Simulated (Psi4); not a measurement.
# TPSS/def2-SVPD (core potential) run of CH4AlIn (SMILES [CH2]1[AlH][InH]1)

Aim: the vertical ionisation energy of CH4AlIn at TPSS/def2-SVPD (core potential), from 2 runs. 

The calculation is run with Psi4 1.11.

1 further run of the same task is left out (set aside as unsound or not needed).

## Step 1: The structure to begin with

CH4AlIn: 7 atoms, total charge 0, spin state singlet. SMILES: `[CH2]1[AlH][InH]1`. The coordinates come from a PBE0-D4/def2-TZVP relaxation.

Bond lengths: C1–Al2 1.874 Å, Al2–In3 2.543 Å, C1–H4 1.102 Å, C1–H5 1.092 Å, Al2–H6 1.584 Å, In3–H7 1.731 Å. Angles: C1–Al2–In3 65.0°, C1–Al2–H6 138.7°, In3–Al2–H6 138.8°, Al2–C1–H4 120.2°, Al2–C1–H5 127.0°, Al2–In3–H7 161.6°, H4–C1–H5 107.9°.

## Step 2: Energy and gradient at TPSS/def2-SVPD (core potential)

Contents of job.dat:

```
memory 1600 mb

molecule {
  0 1
  C
  Al 1 1.873916
  In 1 2.440184 2 70.84442
  H 1 1.101674 2 120.23618 3 65.08216
  H 1 1.091955 4 107.916 3 142.37045
  H 2 1.583697 1 138.66578 5 -5.85874
  H 3 1.73078 1 117.47144 5 -53.85116
  units angstrom
  symmetry c1
  no_reorient
  no_com
}

set globals {
  puream true
  e_convergence 1e-09
  d_convergence 1e-08
  scf_type pk
  dft_radial_points 99
  dft_spherical_points 590
}

e = gradient("tpss/def2-SVPD")
```

Started as:

```
$ psi4 -n 1 job.dat job.out
```

job.out (excerpt; [...] marks lines left out):

```text
[...]
    !!!  WARNING: ECP capability is in beta. Please check occupations closely.  !!!
[...]
  Running in c1 symmetry.
[...]
  Nuclear repulsion =  142.991869502866422
[...]
  Multiplicity = 1
[...]
  Nalpha       = 22
  Nbeta        = 22
[...]
    Number of basis functions: 108
[...]
   @RKS iter   1:  -472.18986046908117   -2.81299e-01   9.55545e-03 ADIIS/DIIS
[...]
   @RKS iter  13:  -472.85288612684855   -2.88765e-11   9.68672e-09 DIIS
[...]
    Orbital Energies [Eh]
    ---------------------
    Doubly Occupied:
       1A    -55.620390     2A     -9.981873     3A     -4.513303
       4A     -3.981337     5A     -2.950970     6A     -2.943660
       7A     -2.939769     8A     -2.557648     9A     -2.554127
      10A     -2.549006    11A     -0.697127    12A     -0.694179
      13A     -0.689259    14A     -0.688069    15A     -0.684257
      16A     -0.592061    17A     -0.392199    18A     -0.361233
      19A     -0.333368    20A     -0.290642    21A     -0.216193
      22A     -0.181324
[...]
  @RKS Final Energy:  -472.85288612684855
   => Energetics <=
    Nuclear Repulsion Energy =            142.9918695028664217
    One-Electron Energy =               -1010.1123536720494940
    Two-Electron Energy =                 436.4301106584002810
    DFT Exchange-Correlation Energy =     -42.1625126160657047
    Empirical Dispersion Energy =           0.0000000000000000
    VV10 Nonlocal Energy =                  0.0000000000000000
    Total Energy =                       -472.8528861268485457
[...]
 Multipole Moments:
 ------------------------------------------------------------------------------------
     Multipole            Electronic (a.u.)      Nuclear  (a.u.)        Total (a.u.)
 ------------------------------------------------------------------------------------
 L = 1.  Multiply by 2.5417464519 to convert [e a0] to [Debye]
 Dipole X            :          0.5281890           -0.5036692            0.0245199
 Dipole Y            :         44.7595244          -44.5704485            0.1890759
 Dipole Z            :         -4.5979591            4.7338315            0.1358724
 Magnitude           :                                                    0.2341201
[...]
  -Total Gradient:
     Atom            X                  Y                   Z
    ------   -----------------  -----------------  -----------------
       1        0.002609345390     0.002752705690     0.000911659910
       2       -0.000969864945     0.001616413544    -0.008921491316
       3       -0.000333622774    -0.004279890586    -0.003395560266
       4       -0.005280645386    -0.003364178042     0.004136556076
       5        0.003223683163     0.005242718990     0.005156438208
       6        0.000800349656     0.000285164446    -0.000464966780
       7       -0.000055674546    -0.002253283678     0.002567133642
[...]
```

Wall time 55 s (1 thread of Intel Xeon 6975P-C (Granite Rapids), shared host); peak memory 0.6 GiB.

## Step 3: The doublet cation

Contents of ch4alin.xyz:

```xyz
7
CH4AlIn
C     -0.613000     0.132400    -0.657400
Al    -0.455200     0.915100     1.037900
In     1.229300    -0.924400     0.544100
H     -0.896900    -0.927600    -0.754800
H     -0.866200     0.635300    -1.593000
H     -0.487600     2.358400     1.689000
H      2.089500    -2.189200    -0.265800
```

Contents of job.py:

```python
import psi4

psi4.set_memory(1600000000)
psi4.set_num_threads(1)
psi4.set_output_file('output.dat', False)

with open('ch4alin.xyz') as f:
    atoms = ''.join(f.readlines()[2:])
molecule = psi4.geometry('1 2\n' + atoms + 'symmetry c1')

options = {'reference': 'uks', 'puream': True, 'e_convergence': 1e-09, 'd_convergence': 1e-08, 'scf_type': 'pk', 'dft_radial_points': 99, 'dft_spherical_points': 590, 'maxiter': 100}
psi4.set_options(options)

e_tot, wfn = psi4.gradient('tpss/def2-SVPD', return_wfn=True)
psi4.oeprop(wfn, 'MAYER_INDICES', 'DIPOLE', 'WIBERG_LOWDIN_INDICES', title='TPSS')
print('gradient / Eh bohr^-1')
print(e_tot.np.round(6))
print(f'energy = {wfn.energy():.10f} Eh')
```

Started as:

```
$ python job.py
```

output.dat (excerpt; [...] marks lines left out):

```text
[...]
    !!!  WARNING: ECP capability is in beta. Please check occupations closely.  !!!
[...]
  Running in c1 symmetry.
[...]
  Nuclear repulsion =  142.991862818246489
[...]
  Multiplicity = 2
[...]
  Nalpha       = 22
  Nbeta        = 21
[...]
    Number of basis functions: 108
[...]
   @UKS iter   1:  -472.02169703278133   -1.64477e-01   8.77361e-03 DIIS/ADIIS
[...]
   @UKS iter  16:  -472.57984366486073   -4.37694e-12   6.54849e-09 DIIS
[...]
   @S^2 Observed:                7.640110344E-01
[...]
  @UKS Final Energy:  -472.57984366486073
   => Energetics <=
    Nuclear Repulsion Energy =            142.9918628182464886
    One-Electron Energy =               -1000.6846586644053332
    Two-Electron Energy =                 427.0611755955503668
    DFT Exchange-Correlation Energy =     -41.9482234142523041
    Empirical Dispersion Energy =           0.0000000000000000
    VV10 Nonlocal Energy =                  0.0000000000000000
    Total Energy =                       -472.5798436648607321
[...]
  -Total Gradient:
     Atom            X                  Y                   Z
    ------   -----------------  -----------------  -----------------
       1        0.029955931697     0.001551760574     0.001596870459
       2        0.006571302687    -0.030049150876    -0.012688722556
       3       -0.028843234798     0.020715967152     0.004775051374
       4        0.001740136630     0.006859263359     0.002655361615
       5       -0.011853494176    -0.004314789831     0.010195878470
       6        0.001857101232     0.006246738883    -0.002410098727
       7        0.000573913107    -0.001008477706    -0.004136888636
[...]
 Multipole Moments:
 ------------------------------------------------------------------------------------
     Multipole            Electronic (a.u.)      Nuclear  (a.u.)        Total (a.u.)
 ------------------------------------------------------------------------------------
 L = 1.  Multiply by 2.5417464519 to convert [e a0] to [Debye]
 Dipole X            :         32.6031329          -33.6014115           -0.9982786
 Dipole Y            :        -28.5993500           29.2200690            0.6207189
 Dipole Z            :          5.3744946           -5.1303252            0.2441694
 Magnitude           :                                                    1.2006127
[...]
```

On the terminal:

```text
gradient / Eh bohr^-1
[[ 0.029956  0.001552  0.001597]
 [ 0.006571 -0.030049 -0.012689]
 [-0.028843  0.020716  0.004775]
 [ 0.00174   0.006859  0.002655]
 [-0.011853 -0.004315  0.010196]
 [ 0.001857  0.006247 -0.00241 ]
 [ 0.000574 -0.001008 -0.004137]]
energy = -472.5798436649 Eh
```

It took 94 s on 1 thread of Intel Xeon 6975P-C (Granite Rapids), shared host; peak memory 0.6 GiB.

## Step 4: Results

Level: TPSS/def2-SVPD (core potential).

| quantity | value |
| --- | --- |
| singlet CH4AlIn: total energy | -472.85289 Eh |
| singlet CH4AlIn: dipole moment | 0.60 D |
| singlet CH4AlIn: HOMO energy | -4.93 eV |
| singlet CH4AlIn: LUMO energy | -2.76 eV |
| singlet CH4AlIn: HOMO–LUMO gap | 2.17 eV |
| singlet CH4AlIn: largest force on an atom | 0.469 eV/Å |
| doublet cation: total energy | -472.57984 Eh |
| doublet cation: HOMO energy (highest over α and β) | -11.11 eV |
| doublet cation: LUMO energy (lowest over α and β) | -9.92 eV |
| doublet cation: ⟨S²⟩ | 0.764 |
| doublet cation: largest force on an atom | 1.843 eV/Å |
| vertical ionisation energy (to the doublet cation) | 7.430 eV |

**Reading.** The vertical ionisation energy comes to 7.43 eV (171 kcal/mol). The largest force (singlet CH4AlIn) is 0.47 eV/Å: the shape isn't a stationary point for this species at this level. −ε(HOMO) before ionisation, 4.93 eV, is 2.50 eV below this ionisation energy.
